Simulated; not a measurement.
# Ca3BrCl3: what a guessed cell relaxes into, part 2 of 2

Aim: relax a trial structure of Ca3BrCl3 and see where it ends.

DFT PBE, scalar-relativistic, plane waves, PAW.

**4. Changed: ecutwfc 450 eV, xc lda**

Input file input.yaml:

```yaml
crystal:
  lattice:
    - [5.7307689589, 0.0, 0.0]
    - [0.0, 5.7307689589, 0.0]
    - [0.0, 0.0, 5.7307689589]
  atoms:
    - { symbol: Ca, position: [0.5, 0.5, 0.0] }
    - { symbol: Ca, position: [0.0, 0.5, 0.5] }
    - { symbol: Ca, position: [0.5, 0.0, 0.5] }
    - { symbol: Br, position: [0.5, 0.5, 0.5] }
    - { symbol: Cl, position: [0.5, 0.0, 0.0] }
    - { symbol: Cl, position: [0.0, 0.5, 0.0] }
    - { symbol: Cl, position: [0.0, 0.0, 0.5] }
basis:
  ecutwfc: "450 eV"
kpoints:
  mp_grid: { grid: [6, 6, 6] }
hamiltonian:
  xc: lda
scf:
  occupations: { method: gaussian, width: 0.1 }
output:
  forces: true
  eigenvalues: true
  stress: true
```

Started as:

```sh
> dft run input.yaml --threads 1 --pin off --max-ram 2048MiB --backend cpu --events-out ev --progress --plain --runs-dir out
```

Log, cut to the lines that bear on the results:

```text
Warning: RAYON_NUM_THREADS=1 ignored (pool sized by the plan → 1); use --threads N
[...]
Pseudopotentials: kind: paw
Pseudopotential: Ca, paw, valence charge 10, recommended cutoff 420 eV (normal), Ca.paw
Pseudopotential: Br, paw, valence charge 7, recommended cutoff 420 eV (normal), Br.paw
Pseudopotential: Cl, paw, valence charge 7, recommended cutoff 420 eV (normal), Cl.paw
Functional definition: SPW92
[...]
Crystal: 7 atoms, lattice volume = 188.208 Å³
Basis set: ecut = 450 eV, 4067 PW (Γ)
Bands: 36, of which v1, the nominal top of the filled ones, is band 29 counted from 1 (28 counted from 0)
Symmetry: 48 space group operations
Space group: Pm-3m (ITA 221), of the structure as read, at distance tolerance 5.7e-5 Å
k-points: 20 of 216
[...]
SCF iter   1: F=—  HF=-11156.677179 eV  |F-HF|=—  |Δ(HF+E_count)|=         —  Δρ=6.05e-3  dr2=9.31e-2  ethr=1.77e-3  ⟨swp⟩=12.1  Hψ=4165  notcnv=0
[...]
SCF iter   7: F=-11156.645293 eV  HF=-11156.645293 eV  |F-HF|=3.86e-8  |Δ(HF+E_count)|=   5.03e-8  Δρ=4.02e-6  dr2=6.45e-8  ethr=1.72e-10  ⟨swp⟩=11.7  Hψ=3558  notcnv=0
[...]
SCF converged after 7 iterations
Free energy (F): -11156.645293 eV
[...]
E sigma→0 (E₀):  -11156.633813 eV
Entropy (-TS):   -0.022960 eV (-3.280 meV/atom)
Fermi energy:    7.720974 eV
[...]
--- Forces (eV/Å), atoms counted from 1 ---
  atom   1  Ca     0.00000000     0.00000000     0.00000000
  atom   2  Ca     0.00000000     0.00000000     0.00000000
  atom   3  Ca     0.00000000    -0.00000000     0.00000000
  atom   4  Br     0.00000000    -0.00000000    -0.00000000
  atom   5  Cl    -0.00000000    -0.00000000     0.00000000
  atom   6  Cl     0.00000000     0.00000000    -0.00000000
  atom   7  Cl    -0.00000000     0.00000000    -0.00000000
[...]
--- Stress (GPa, compression-positive) ---
       -3.806658      -0.000000       0.000000
       -0.000000      -3.806658       0.000000
        0.000000       0.000000      -3.806658
  P = ⅓ Tr σ = -3.8067 GPa (-38.067 kbar)
--- Band table (eV; the first three rows and the last of 20) ---
[...]
```

Wall time 11 s (1 thread of Arm Neoverse V1, shared host); peak memory 0.41 GiB.

| run | ending | energy change | pressure (GPa) | gap (eV) | force (eV/Å) | cycles | time |
| --- | --- | --- | --- | --- | --- | --- | --- |
| step 3 | converged | - | 0.0 | 0.00 | 0.00 | - | 53 s |
| variant | converged | not comparable | -3.8 | 0.00 | 0.00 | 7 | 11 s |

A change of functional puts the total energy on another scale; the pressure goes from 0.0 to -3.8 GPa. The cutoff changed too.

**5. Relaxing again on a mesh for the new cell**

Input file input.yaml:

```yaml
crystal:
  lattice:
    - [5.7307689589, 0.0, 0.0]
    - [0.0, 5.7307689589, 0.0]
    - [0.0, 0.0, 5.7307689589]
  atoms:
    - { symbol: Ca, position: [0.5, 0.5, 0.0] }
    - { symbol: Ca, position: [0.0, 0.5, 0.5] }
    - { symbol: Ca, position: [0.5, 0.0, 0.5] }
    - { symbol: Br, position: [0.5, 0.5, 0.5] }
    - { symbol: Cl, position: [0.5, 0.0, 0.0] }
    - { symbol: Cl, position: [0.0, 0.5, 0.0] }
    - { symbol: Cl, position: [0.0, 0.0, 0.5] }
basis:
  ecutwfc: 420
kpoints:
  mp_grid: { grid: [8, 8, 8] }
hamiltonian:
  xc: pbe
scf:
  occupations: { method: gaussian, width: 0.1 }
output:
  forces: true
  stress: true
  eigenvalues: true
relax:
  adjacent_minimum: "off"
  f_tol: 0.01
  max_steps: 80
  cell: { stress_tol: 0.05 }
```

Started as:

```sh
> dft run input.yaml --threads 1 --pin off --max-ram 2048MiB --backend cpu --events-out ev --progress --plain --runs-dir out
```

Log, cut to the lines that bear on the results:

```text
Warning: RAYON_NUM_THREADS=1 ignored (pool sized by the plan → 1); use --threads N
[...]
[... 5 set-up lines as earlier in the session ...]
[...]
Crystal: 7 atoms, lattice volume = 188.208 Å³
Basis set: ecut = 420 eV, 3743 PW (Γ), exchange–correlation on 80×80×80 points (8 copies of the dense FFT grid, shifted against one another)
Bands: 36, of which v1, the nominal top of the filled ones, is band 29 counted from 1 (28 counted from 0)
[... 2 set-up lines as earlier in the session ...]
k-points: 35 of 512
[...]
        0.000000      -0.041066       0.000000
        0.000000       0.000000      -0.041066
  P = ⅓ Tr σ = -0.0411 GPa (-0.411 kbar)
--- Band table (eV; the first three rows and the last of 35) ---
[...]
--- Relaxed structure (2 steps of the walk, 2 accepted, 1 SCFs on fresh bases) ---
  F+E_penalty+E_count = -11484.37360150 eV   max|allowed force component| = 1.739e-29 eV/Å   (the final SCF, on the basis selected at the relaxed cell)
  cell:  # Å, volume = 186.2587 Å³
    - [5.71091289916151, -2.0061770254033704e-34, 0.0]
    - [-2.0061770254033704e-34, 5.71091289916151, 0.0]
    - [0.0, 0.0, 5.71091289916151]
  atoms:
    - { symbol: Ca, position: [0.5, 0.5, 1.5628177473334363e-39] }
    - { symbol: Ca, position: [5.704284777767071e-37, 0.5, 0.5] }
    - { symbol: Ca, position: [0.5, -2.0941757814267953e-37, 0.5] }
    - { symbol: Br, position: [0.5, 0.5, 0.5] }
    - { symbol: Cl, position: [0.5, -7.814088736667071e-38, -9.376906484000615e-39] }
    - { symbol: Cl, position: [1.6565868121734415e-37, 0.5, 2.3442266210001537e-38] }
    - { symbol: Cl, position: [2.203573023740144e-37, 9.376906484000604e-39, 0.5] }
```

It took 54 s on 1 thread of Arm Neoverse V1, shared host; peak memory 0.5 GiB.

The steps of the relaxation:

| step | energy from step 1 (eV/cell) | largest force component (eV/Å) | pressure (GPa) | volume (Å³) |
| --- | --- | --- | --- | --- |
| 1 | 0.0000 | 0.0000 | -0.33 | 188.21 |
| 2 | -0.0024 | 0.0000 | -0.04 | 186.26 |
| 3 | -0.0023 | 0.0000 | -0.04 | 186.26 |

Step 1 is the start. Step 3 repeats the geometry before it on a plane-wave basis chosen anew for that cell, so its energy need not be comparable with the rows above.

|  | before | after | change |
| --- | --- | --- | --- |
| a (Å) | 5.731 | 5.711 | -0.3 % |
| b (Å) | 5.731 | 5.711 | -0.3 % |
| c (Å) | 5.731 | 5.711 | -0.3 % |
| volume (Å³/atom) | 26.89 | 26.61 | -1.0 % |
| shortest distance (Å) | 2.865 | 2.855 | -0.3 % |
| space group (0.01 Å) | Pm-3m | Pm-3m | same |

Forces and stress were held to the start's 48 operations: a distortion of lower symmetry was not tested.

**6. What came out**

The summary covers parts 1 to 2. Changes of volume or cell count from the first structure of part 1.

| quantity | value |
| --- | --- |
| symmetry at the end (tolerance 0.05 Å) | space group Pm-3m (No. 221) |
| conventional cell | a = 5.711 Å, b = 5.711 Å, c = 5.711 Å, α = 90.00°, β = 90.00°, γ = 90.00° |
| volume | 26.61 Å³/atom |
| energy over the elements (uncorrected; H, N, O, F and Cl as molecules) | -1.75 eV/atom |
| gap on the mesh | none (metal) |

What this shows: The space group Pm-3m (No. 221) is kept, and the volume per atom shrinks by 7.6 % from the first guess. It lies below the elements, which doesn't yet make it stable: competing phases were not computed in this session. No finished test with a distortion of lower symmetry is shown, so the end may be a saddle point. Spin polarisation is off in the runs that give these values; a magnetic solution could lie lower.
